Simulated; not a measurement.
# MnFeC4N4: from a guess to a relaxed structure, part 3 of 4

Where does this trial cell of MnFeC4N4 go when cell and atoms are let free?

DFT PBE, scalar-relativistic, plane waves, PAW.

## 4. Full relaxation

The end of the coarse run is made exact in the group found at a tolerance of 0.06 Å and reduced to its primitive cell.

input.yaml

```yaml
crystal:
  lattice:
    - [6.0064201834, 0.0, 0.0]
    - [0.0, 6.0064201834, 0.0]
    - [0.0, 0.0, 6.0064201834]
  atoms:
    - { symbol: Mn, position: [0.0, 0.0, 0.0], spin: 4.01 }
    - { symbol: Fe, position: [0.5, 0.5, 0.5], spin: 3.52 }
    - { symbol: C, position: [0.1992276685, 0.1992276685, 0.1992276685] }
    - { symbol: C, position: [0.1992276685, 0.8007723315, 0.8007723315] }
    - { symbol: C, position: [0.8007723315, 0.1992276685, 0.8007723315] }
    - { symbol: C, position: [0.8007723315, 0.8007723315, 0.1992276685] }
    - { symbol: "N", position: [0.3117649112, 0.3117649112, 0.3117649112] }
    - { symbol: "N", position: [0.3117649112, 0.6882350888, 0.6882350888] }
    - { symbol: "N", position: [0.6882350888, 0.3117649112, 0.6882350888] }
    - { symbol: "N", position: [0.6882350888, 0.6882350888, 0.3117649112] }
basis:
  ecutwfc: 420
kpoints:
  mp_grid: { grid: [6, 6, 6] }
hamiltonian:
  xc: pbe
scf:
  occupations: { method: gaussian, width: 0.1 }
output:
  forces: true
  stress: true
  eigenvalues: true
  populations: true
  write_density: true
  write_potential: true
  elf: true
  volumetric_format: npy
magnetization:
  spin_polarized: true
relax:
  adjacent_minimum: "off"
  f_tol: 0.01
  max_steps: 80
  cell: { stress_tol: 0.05 }
```

Command:

```console
$ dft run input.yaml --threads 1 --pin off --max-ram 2560MiB --backend cpu --events-out ev --progress --plain --runs-dir out
```

What it wrote:

```text
Warning: RAYON_NUM_THREADS=1 ignored (pool sized by the plan → 1); use --threads N
[... 11 set-up lines as earlier in the session ...]
Crystal: 10 atoms, lattice volume = 216.694 Å³
Basis set: ecut = 420 eV, 4169 PW (Γ), exchange–correlation on 90×90×90 points (8 copies of the dense FFT grid, shifted against one another)
Bands: 48, of which v1, the nominal top of the filled ones, is band 34 counted from 1 (33 counted from 0)
[... 1 set-up line as earlier in the session ...]
Space group: P-43m (ITA 215), of the structure as read, at distance tolerance 6.0e-5 Å
Magnetic group: BNS 215.70 (UNI 1572), of the structure as read, at distance tolerance 6.0e-5 Å
k-points: 20 of 216 (time reversal used)
[... 9 set-up lines as earlier in the session ...]
Initial density: superposition of atomic densities (chi_scale 0.1, normalization cell, long waves kept (reshape's long-wave potential 0.20 eV rms))
Starting moments: Σ|m| = 7.53 μB on 2 of 10 sites
[... 2 set-up lines as earlier in the session ...]
SCF iter   1: F=—  HF=-10920.377260 eV  |F-HF|=—  |Δ(HF+E_count)|=         —  Δρ=6.89e-2 (↑6.89e-2 ↓4.79e-2)  dr2=2.71e1  dr2_m=1.49e0  M=9.000 μB ∫|m|=9.000 μB  β_m=0.30  ethr=3.10e-3  ⟨swp⟩=6.6  Hψ=8273  notcnv=0
Mixer restart at iter 1: flushing history
preconditioner: auto → none  [metal: Δε(μ)=0.038 eV  Ē_g=10.434 eV  σ=0.100 eV  W_gap=0.21  n_scr=32 (ndim 8)  ℏωp=18.0 eV  f_vac=0.237  D(μ)=7.33/eV (n_scr^D=56)  sad-step TF]
SCF iter   2: F=—  HF=-10917.974849 eV  |F-HF|=—  |Δ(HF+E_count)|=    2.40e0  Δρ=3.84e-2 (↑3.84e-2 ↓3.02e-2)  dr2=1.05e1  dr2_m=4.70e-1  M=9.000 μB ∫|m|=9.001 μB  β_m=0.47  ethr=3.10e-3  ⟨swp⟩=3.5  Hψ=4194  notcnv=0  defer=236
SCF iter   3: F=—  HF=-10915.161257 eV  |F-HF|=—  |Δ(HF+E_count)|=    2.81e0  Δρ=9.71e-3 (↑9.71e-3 ↓9.17e-3)  dr2=8.11e-1  dr2_m=1.71e-2  M=9.000 μB ∫|m|=9.005 μB  β_m=0.51  ethr=3.10e-3  ⟨swp⟩=3.4  Hψ=4038  notcnv=0  defer=232
SCF iter   4: F=—  HF=-10915.023494 eV  |F-HF|=—  |Δ(HF+E_count)|=   1.38e-1  Δρ=8.43e-3 (↑8.43e-3 ↓8.11e-3)  dr2=4.11e-1  dr2_m=1.94e-2  M=9.000 μB ∫|m|=9.010 μB  β_m=0.46  ethr=1.21e-3  ⟨swp⟩=3.2  Hψ=3697  notcnv=0  defer=232
SCF iter   5: F=—  HF=-10915.067001 eV  |F-HF|=—  |Δ(HF+E_count)|=   4.35e-2  Δρ=4.87e-3 (↑4.15e-3 ↓4.87e-3)  dr2=1.77e-1  dr2_m=9.31e-3  M=9.000 μB ∫|m|=9.011 μB  β_m=0.47  ethr=6.13e-4  ⟨swp⟩=2.6  Hψ=3416  notcnv=0  defer=232
SCF iter   6: F=—  HF=-10915.099639 eV  |F-HF|=—  |Δ(HF+E_count)|=         —  Δρ=3.23e-3 (↑2.75e-3 ↓3.23e-3)  dr2=3.18e-2  dr2_m=1.02e-2  M=9.000 μB ∫|m|=9.013 μB  β_m=0.47  ethr=2.64e-4  ⟨swp⟩=2.6  Hψ=3064  notcnv=0  defer=232
Mixer restart at iter 6: flushing history
SCF iter   7: F=—  HF=-10915.095155 eV  |F-HF|=—  |Δ(HF+E_count)|=   4.48e-3  Δρ=2.72e-3 (↑1.64e-3 ↓2.72e-3)  dr2=3.20e-2  dr2_m=5.81e-3  M=9.000 μB ∫|m|=9.014 μB  β_m=0.44  ethr=4.75e-5  ⟨swp⟩=2.0  Hψ=3290  notcnv=0  defer=232
SCF iter   8: F=—  HF=-10915.107321 eV  |F-HF|=—  |Δ(HF+E_count)|=   1.22e-2  Δρ=1.65e-3 (↑1.65e-3 ↓9.03e-4)  dr2=6.15e-3  dr2_m=1.81e-3  M=9.000 μB ∫|m|=9.014 μB  β_m=0.45  ethr=4.75e-5  ⟨swp⟩=2.0  Hψ=3012  notcnv=0  defer=232
SCF iter   9: F=—  HF=-10915.108866 eV  |F-HF|=—  |Δ(HF+E_count)|=   1.55e-3  Δρ=1.29e-3 (↑3.70e-4 ↓1.29e-3)  dr2=4.96e-3  dr2_m=5.48e-4  M=9.000 μB ∫|m|=9.015 μB  β_m=0.38  ethr=9.17e-6  ⟨swp⟩=2.0  Hψ=3581  notcnv=0  defer=232
SCF iter  10: F=—  HF=-10915.109378 eV  |F-HF|=—  |Δ(HF+E_count)|=   5.12e-4  Δρ=4.46e-4 (↑1.70e-4 ↓4.46e-4)  dr2=4.73e-4  dr2_m=9.68e-5  M=9.000 μB ∫|m|=9.015 μB  β_m=0.41  ethr=7.40e-6  ⟨swp⟩=1.8  Hψ=2315  notcnv=0  defer=232
SCF iter  11: F=—  HF=-10915.109432 eV  |F-HF|=—  |Δ(HF+E_count)|=   5.44e-5  Δρ=1.10e-4 (↑6.71e-5 ↓1.10e-4)  dr2=3.01e-5  dr2_m=5.91e-6  M=9.000 μB ∫|m|=9.016 μB  β_m=0.45  ethr=7.06e-7  ⟨swp⟩=2.0  Hψ=2786  notcnv=0  defer=232
SCF iter  12: F=—  HF=-10915.109440 eV  |F-HF|=—  |Δ(HF+E_count)|=   7.74e-6  Δρ=2.81e-5 (↑2.12e-5 ↓2.81e-5)  dr2=1.07e-6  dr2_m=8.87e-7  M=9.000 μB ∫|m|=9.016 μB  β_m=0.57  ethr=4.49e-8  ⟨swp⟩=2.1  Hψ=2981  notcnv=0  defer=232
SCF iter  13: F=—  HF=-10925.727163 eV  |F-HF|=—  |Δ(HF+E_count)|=         —  Δρ=1.93e-1 (↑1.93e-1 ↓1.86e-1)  dr2=9.26e-2  dr2_m=7.14e1  M=1.000 μB ∫|m|=8.234 μB  β_m=1.00  ethr=1.60e-9  ⟨swp⟩=2.0  Hψ=2880  notcnv=0  defer=232
Mixer restart at iter 13: flushing history
SCF iter  14: F=—  HF=-10915.594902 eV  |F-HF|=—  |Δ(HF+E_count)|=    1.01e1  Δρ=2.47e-2 (↑5.69e-3 ↓2.47e-2)  dr2=1.22e0  dr2_m=2.55e-1  M=1.000 μB ∫|m|=8.426 μB  β_m=0.57  ethr=7.46e-5  ⟨swp⟩=3.8  Hψ=5108  notcnv=0  defer=232
SCF iter  15: F=—  HF=-10915.694217 eV  |F-HF|=—  |Δ(HF+E_count)|=   9.93e-2  Δρ=2.04e-2 (↑1.85e-2 ↓2.04e-2)  dr2=2.93e0  dr2_m=1.56e-2  M=1.000 μB ∫|m|=8.515 μB  β_m=0.38  ethr=7.46e-5  ⟨swp⟩=4.4  Hψ=5849  notcnv=0  defer=328
SCF iter  16: F=—  HF=-10915.243690 eV  |F-HF|=—  |Δ(HF+E_count)|=   4.51e-1  Δρ=5.27e-3 (↑5.27e-3 ↓3.61e-3)  dr2=3.45e-2  dr2_m=3.28e-2  M=1.000 μB ∫|m|=8.506 μB  β_m=0.46  ethr=7.46e-5  ⟨swp⟩=4.3  Hψ=4988  notcnv=0  defer=258
SCF iter  17: F=—  HF=-10915.246820 eV  |F-HF|=—  |Δ(HF+E_count)|=   3.13e-3  Δρ=3.27e-3 (↑3.27e-3 ↓3.17e-3)  dr2=1.52e-2  dr2_m=1.76e-2  M=1.000 μB ∫|m|=8.533 μB  β_m=0.52  ethr=5.15e-5  ⟨swp⟩=2.0  Hψ=3615  notcnv=0  defer=303
SCF iter  18: F=—  HF=-10915.245806 eV  |F-HF|=—  |Δ(HF+E_count)|=   1.01e-3  Δρ=1.73e-3 (↑1.73e-3 ↓9.00e-4)  dr2=1.25e-2  dr2_m=7.29e-4  M=1.000 μB ∫|m|=8.549 μB  β_m=0.42  ethr=2.27e-5  ⟨swp⟩=2.0  Hψ=3512  notcnv=0  defer=305
SCF iter  19: F=—  HF=-10915.243428 eV  |F-HF|=—  |Δ(HF+E_count)|=   2.38e-3  Δρ=2.37e-4 (↑2.07e-4 ↓2.37e-4)  dr2=1.76e-4  dr2_m=4.41e-5  M=1.000 μB ∫|m|=8.556 μB  β_m=0.44  ethr=1.86e-5  ⟨swp⟩=2.0  Hψ=3315  notcnv=0  defer=312
SCF iter  20: F=—  HF=-10915.243383 eV  |F-HF|=—  |Δ(HF+E_count)|=   4.48e-5  Δρ=9.48e-5 (↑9.02e-5 ↓9.48e-5)  dr2=4.67e-6  dr2_m=1.55e-5  M=1.000 μB ∫|m|=8.557 μB  β_m=0.70  ethr=2.63e-7  ⟨swp⟩=2.2  Hψ=2922  notcnv=0  defer=312
SCF iter  21: F=—  HF=-10915.243394 eV  |F-HF|=—  |Δ(HF+E_count)|=   1.10e-5  Δρ=6.06e-5 (↑3.62e-5 ↓6.06e-5)  dr2=2.21e-6  dr2_m=4.45e-6  M=1.000 μB ∫|m|=8.562 μB  β_m=0.79  ethr=6.97e-9  ⟨swp⟩=2.0  Hψ=3261  notcnv=0  defer=312
SCF iter  22: F=—  HF=-10915.243394 eV  |F-HF|=—  |Δ(HF+E_count)|=   3.19e-7  Δρ=1.17e-5 (↑1.17e-5 ↓8.21e-6)  dr2=3.38e-7  dr2_m=1.34e-7  M=1.000 μB ∫|m|=8.563 μB  β_m=0.82  ethr=3.30e-9  ⟨swp⟩=2.0  Hψ=3079  notcnv=0  defer=312
SCF iter  23: F=—  HF=-10915.243394 eV  |F-HF|=—  |Δ(HF+E_count)|=   4.42e-9  Δρ=2.70e-6 (↑2.70e-6 ↓1.64e-6)  dr2=3.00e-8  dr2_m=2.80e-9  M=1.000 μB ∫|m|=8.563 μB  β_m=0.78  ethr=5.05e-10  ⟨swp⟩=2.5  Hψ=3233  notcnv=0  defer=312
SCF iter  24: F=—  HF=-10915.243394 eV  |F-HF|=—  |Δ(HF+E_count)|=   1.07e-8  Δρ=3.08e-6 (↑3.01e-6 ↓3.08e-6)  dr2=1.02e-7  dr2_m=9.07e-10  M=1.000 μB ∫|m|=8.563 μB  β_m=0.78  ethr=4.48e-11  ⟨swp⟩=2.0  Hψ=3246  notcnv=0  defer=312
SCF iter  25: F=-10915.243394 eV  HF=-10915.243394 eV  |F-HF|=3.91e-9  |Δ(HF+E_count)|=   1.34e-8  Δρ=7.43e-7 (↑6.51e-7 ↓7.43e-7)  dr2=3.84e-9  dr2_m=4.02e-11  M=1.000 μB ∫|m|=8.563 μB  ethr=4.48e-11  ⟨swp⟩=14.6  Hψ=14969  notcnv=0
SCF 1 converged in 25 iterations: F = -10915.243394 eV  dr2 = 3.84e-9
relax step   1: F+E_penalty+E_count = -10915.24339412 eV  Δ(F+E_penalty+E_count) = +0.000e0 eV  max|allowed force component| = 1.122e-1 eV/Å  Δτ_max = 0.0000 Å  P = -0.410 GPa  Ω = 216.694 Å³  (25 SCF iters, dr2 threshold 1.00e-7 eV, accepted)
[... 19 lines left out ...]
relax step   2: F+E_penalty+E_count = -10915.25085569 eV  Δ(F+E_penalty+E_count) = -7.462e-3 eV  max|allowed force component| = 6.150e-2 eV/Å  Δτ_max = 0.0029 Å  P = -0.287 GPa  Ω = 215.283 Å³  energy of the carried Pulay correction = +2.457e-3 eV  (10 SCF iters, dr2 threshold 7.87e-7 eV, accepted)
[... 15 lines left out ...]
relax step   3: F+E_penalty+E_count = -10915.25852966 eV  Δ(F+E_penalty+E_count) = -7.674e-3 eV  max|allowed force component| = 1.391e-2 eV/Å  Δτ_max = 0.0031 Å  P = +0.036 GPa  Ω = 212.767 Å³  energy of the carried Pulay correction = +6.876e-3 eV  (9 SCF iters, dr2 threshold 2.36e-7 eV, accepted)
[... 14 lines left out ...]
relax step   4: F+E_penalty+E_count = -10915.25842741 eV  Δ(F+E_penalty+E_count) = +1.022e-4 eV  max|allowed force component| = 3.886e-3 eV/Å  Δτ_max = 0.0008 Å  P = -0.007 GPa  Ω = 212.835 Å³  energy of the carried Pulay correction = +6.757e-3 eV  (9 SCF iters, dr2 threshold 1.21e-8 eV, accepted)
[... 27 lines left out ...]
relax step   5: F+E_penalty+E_count = -10915.25208428 eV  Δ(F+E_penalty+E_count) = +6.343e-3 eV  max|allowed force component| = 3.636e-3 eV/Å  Δτ_max = 0.0000 Å  P = -0.050 GPa  Ω = 212.835 Å³  stress off target by 4.97e-2 GPa  SCF on the basis re-selected at this cell (its energy is not comparable with the rows above)  (18 SCF iters)
basis re-selected at this cell: Δ(F+E_penalty+E_count) = +6.343e-3 eV, ΔP = -0.043 GPa vs the last step (what re-selecting the basis moved, of the pressure what is left beyond the Pulay correction that the steps carried, after the strain that the cell walked since its last selection, with what the two solves' SCF thresholds leave and, on support functions, any second-order correction that the steps lacked; it is no measure of the basis error at this ecutwfc). The dense FFT grid was sized anew with the basis: this SCF ran on 40×40×40 points, the steps before it on 45×45×45, so part of this shift can come from that change (see relax.cell in the input reference). This SCF's stress stands 4.97e-2 GPa from its target on what of the cell is left free (relax.cell.stress_tol is 5.00e-2 GPa) and its largest allowed force component is 3.64e-3 eV/Å (relax.f_tol is 1.00e-2 eV/Å): within both
SCF converged after 18 iterations
Magnetization: 1.0000 μB (34.0000 up, 33.0000 down)
Absolute magnetization: 8.5249 μB (∫|ρ↑−ρ↓|, with the PAW one-centre terms)
Spin contamination: 3.8109 ħ² per cell (⟨S²⟩ above its minimum at these occupations)
Per-site moments (μB) at R_I (Å): [(3.5531667436666834, 0.8470672609733686), (-2.9708770659822923, 0.8022562862372901), (-0.02704118075450212, 0.4835682585355374), (-0.02704118075450217, 0.4835682585355377), (-0.027041180754502146, 0.4835682585355377), (-0.027041180754502108, 0.4835682585355377), (0.028428323666650664, 0.4835682585355374), (0.028428323666650736, 0.4835682585355377), (0.028428323666650747, 0.4835682585355377), (0.028428323666650733, 0.4835682585355377)]
Free energy (F): -10915.252084 eV
Harris-Foulkes:  -10915.252084 eV  (|F-HF|=3.82e-11)
Internal energy: -10915.197202 eV  (E = F + TS)
E sigma→0 (E₀):  -10915.224643 eV
Entropy (-TS):   -0.054882 eV (-5.488 meV/atom)
Fermi energy:    1.313321 eV
--- Per-component energies (eV) ---
  E_band       = -1199.800540
  E_kinetic    = 1489.660168
  E_local      = -9937.581864  (includes V_loc(G=0)·N_el)
  E_nonlocal   = 773.611047
  E_hartree    = 3994.870644
  E_xc         = -644.189543
  E_vxc        = -812.865199  (∫ρ·V_xc dr)
  E_paw        = -3575.228686  (= ΣΔE_a)
  E_vpaw       = -702.366809  (= ΣTr[D̂ρ^β])
  E_aug_tail   = 0.001209  (compensation charges beyond the density's cutoff)
  E_ewald      = -3016.340177
  E_smearing   = -0.054882  (= −TS)
  E_closure    = -0.000000  (closes the sum)
  Σ components = -10915.252084   (vs F -10915.252084, Δ=0.00e0)
--- Forces (eV/Å), atoms counted from 1 ---
  atom   1  Mn    -0.00000000    -0.00000000    -0.00000000
  atom   2  Fe     0.00000000     0.00000000    -0.00000000
  atom   3  C      0.00363574     0.00363574     0.00363574
  atom   4  C      0.00363574    -0.00363574    -0.00363574
  atom   5  C     -0.00363574     0.00363574    -0.00363574
  atom   6  C     -0.00363574    -0.00363574     0.00363574
  atom   7  N     -0.00094602    -0.00094602    -0.00094602
  atom   8  N     -0.00094602     0.00094602     0.00094602
  atom   9  N      0.00094602    -0.00094602     0.00094602
  atom  10  N      0.00094602     0.00094602    -0.00094602
  max |Σ_I F_I| component: 4.66e-18 eV/Å
--- Stress (GPa, compression-positive) ---
       -0.049677       0.000000       0.000000
        0.000000      -0.049677       0.000000
        0.000000       0.000000      -0.049677
  P = ⅓ Tr σ = -0.0497 GPa (-0.497 kbar)
--- Band table (eV; the first three rows and the last of 40) ---
  k-point 0 ↑: bands = ["-84.4221", "-80.5243", "-50.5460", "-50.5460", "-50.5460", "-49.2412", "-49.2412", "-49.2412", "-16.8682", "-16.7457", "-16.7457", "-16.7457", "-7.2555", "-6.2521", "-6.2521", "-6.2521", "-4.9384", "-3.8456", "-3.8456", "-3.8456", "-3.6442", "-3.6442", "-2.9982", "-2.9982", "-2.9982", "-2.7066", "-2.7066", "-2.7066", "-1.5354", "-1.5354", "-0.2036", "-0.2036", "-0.2036", "1.2854", "1.2854", "2.3377", "2.3377", "2.3377", "5.2403", "5.2403", "5.2403", "5.6067", "5.6067", "6.1078", "6.1362", "6.1362", "6.1362", "9.5279"]
[... 3 lines left out ...]
--- Relaxed structure (4 steps of the walk, 4 accepted, 1 SCFs on fresh bases) ---
  F+E_penalty+E_count = -10915.25208428 eV   max|allowed force component| = 3.636e-3 eV/Å   (the final SCF, on the basis selected at the relaxed cell)
  cell:  # Å, volume = 212.8348 Å³
    - [5.970548645817763, -2.5679065925163143e-34, 2.6321042573292222e-33]
    - [-4.975319023000359e-34, 5.970548645817763, -1.3722250853759057e-33]
    - [3.153710283934099e-33, -1.4925957069001076e-33, 5.970548645817763]
  atoms:
    - { symbol: Mn, position: [1.5343113176791076e-20, -7.6715565883954e-21, 1.128170086528747e-20] }
    - { symbol: Fe, position: [0.5, 0.5, 0.5] }
    - { symbol: C, position: [0.19857248705520272, 0.19857248705520272, 0.19857248705520272] }
    - { symbol: C, position: [0.19857248705520272, 0.8014275129447975, 0.8014275129447975] }
    - { symbol: C, position: [0.8014275129447975, 0.19857248705520272, 0.8014275129447975] }
    - { symbol: C, position: [0.8014275129447975, 0.8014275129447975, 0.19857248705520272] }
    - { symbol: N, position: [0.31193225927448787, 0.31193225927448787, 0.31193225927448787] }
    - { symbol: N, position: [0.31193225927448787, 0.6880677407255121, 0.6880677407255121] }
    - { symbol: N, position: [0.6880677407255121, 0.31193225927448787, 0.6880677407255121] }
    - { symbol: N, position: [0.6880677407255121, 0.6880677407255121, 0.31193225927448787] }
--- Löwdin populations: 10 sites ---
  site symbol       q [e]    m [muB]
     0     Mn     13.8162     4.1904
     1     Fe     14.8368    -3.3076
     2      C      4.1592    -0.0211
     3      C      4.1592    -0.0211
     4      C      4.1592    -0.0211
     5      C      4.1592    -0.0211
     6      N      5.2736     0.0454
     7      N      5.2736     0.0454
     8      N      5.2736     0.0454
     9      N      5.2736     0.0454
  spilling = 0.009189 (of n_electrons = 67.000000)
```

It took 7.5 min on 1 thread of Arm Neoverse V1, shared host; peak memory 0.8 GiB.

Step by step:

```csv
step,E - E(step 1) (eV/cell),largest force component (eV/Å),pressure (GPa),volume (Å³)
1,0.0000,0.1122,-0.41,216.69
2,-0.0075,0.0615,-0.29,215.28
3,-0.0151,0.0139,0.04,212.77
4,-0.0150,0.0039,-0.01,212.83
5,-0.0087,0.0036,-0.05,212.83
```

Step 1 is the start. Step 5 repeats the geometry before it on a plane-wave basis chosen anew for that cell, so its energy need not be comparable with the rows above.

|  | before | after | change |
| --- | --- | --- | --- |
| a (Å) | 6.006 | 5.971 | -0.6 % |
| b (Å) | 6.006 | 5.971 | -0.6 % |
| c (Å) | 6.006 | 5.971 | -0.6 % |
| volume (Å³/atom) | 21.67 | 21.28 | -1.8 % |
| shortest distance (Å) | 1.171 | 1.172 | +0.1 % |
| space group (0.01 Å) | P-43m | P-43m | same |

The run keeps the 24 symmetry operations of the start, so it could not have lowered the symmetry.

Per atom:

| atom | moment in the atom's sphere (μB) | Löwdin electrons |
| --- | --- | --- |
| Mn1 | 3.55 | 13.82 |
| Fe2 | -2.97 | 14.84 |
| C3 | -0.03 | 4.16 |
| C4 | -0.03 | 4.16 |
| C5 | -0.03 | 4.16 |
| C6 | -0.03 | 4.16 |
| N7 | 0.03 | 5.27 |
| N8 | 0.03 | 5.27 |
| N9 | 0.03 | 5.27 |
| N10 | 0.03 | 5.27 |

The Löwdin counts miss 0.62 of the 67 electrons, which the atomic orbitals do not span, so they are no charges.

Density in a lattice plane of the grid's cell (edges 5.97 and 5.97 Å, at 0.199 of the third edge), which holds C.

Ten even steps from ' ' (0.00 e/Å³) to '@' (2.18 e/Å³):
```
                                    ..::::......
                                ..::--==++--::..
                              ..::==++##%%**--..
                              ..--**%%%%##**--..
                            ..::++%%@@%%**==::..
                            ..--++####**==::..  
                            ..::======--::..    
                              ..::::....        
                                                
                                                
                                                
          ....::::..                            
      ..::--======::..                          
    ..::==**####++--..                          
  ..::==**%%@@%%++::..                          
  ..--**##%%%%**--..                            
  ..--**%%##++==::..                            
  ..::--++==--::..                              
  ......::::..                                  
                                                
```
Columns run along the first of these edges and rows up along the second, over one cell in 24 and 20 even steps from the bottom left corner. Atoms in the plane (fractional): C at (0.20, 0.20), C at (0.80, 0.80).

ELF in the same plane.

Ten even steps from '0' (0.00) to '9' (0.92):
```
111233321000001357899863
321111100000013467889996
632110000000134676446998
742100000000246787301799
641000000001356888733688
520000000001467889987776
210000000001357788887654
000000000000246777765432
000000111000024566554210
000012343210001234321000
001245566542000011100000
023456777764200000000000
245678888775310000000001
567778998876410000000002
688633788865310000000014
799710378764200000000124
689964467643100000001123
369998876431000000111112
136899875310000012333211
112577653100000135677521
```
Columns run along the first of these edges and rows up along the second, over one cell in 24 and 20 even steps from the bottom left corner. Atoms in the plane (fractional): C at (0.20, 0.20), C at (0.80, 0.80).

Both are smooth fields of the valence electrons: close to the nuclei they are not physical.

Spin density (up less down) in a lattice plane of the grid's cell (edges 5.97 and 5.97 Å, at 0.199 of the third edge), which holds C.

Ten even steps from ' ' (-0.06 e/Å³) to '@' (0.08 e/Å³):
```
@@@@%%**++++==============================++**##
######**++++====================------------==**
******++++====================----::  ..::--==++
++++++++========================--..      ::--==
==================================::..    ::--==
==============================++++==--::::::--==
==============================++++++==------====
================================++++============
================================================
================================================
================================================
==============++++==============================
======------==++++++============================
====--::::::--==++++============================
====--::    ..::================================
++==--::      ..--========================++++++
**++==--::..  ::----====================++++****
##**==------------====================++++**####
@@##**++==============================++++**%%@@
@@@@##**++++==========================++++**##@@
```
Columns run along the first of these edges and rows up along the second, over one cell in 24 and 20 even steps from the bottom left corner. Atoms in the plane (fractional): C at (0.20, 0.20), C at (0.80, 0.80).

Outside the cores ELF peaks at 0.94 on the C–Mn line, 0.7 Å from C; 0.90 in the shell around N, 0.6 Å from N; 0.86 between the atoms, 0.7 Å from N.

(Continued in part 4 of 4.)
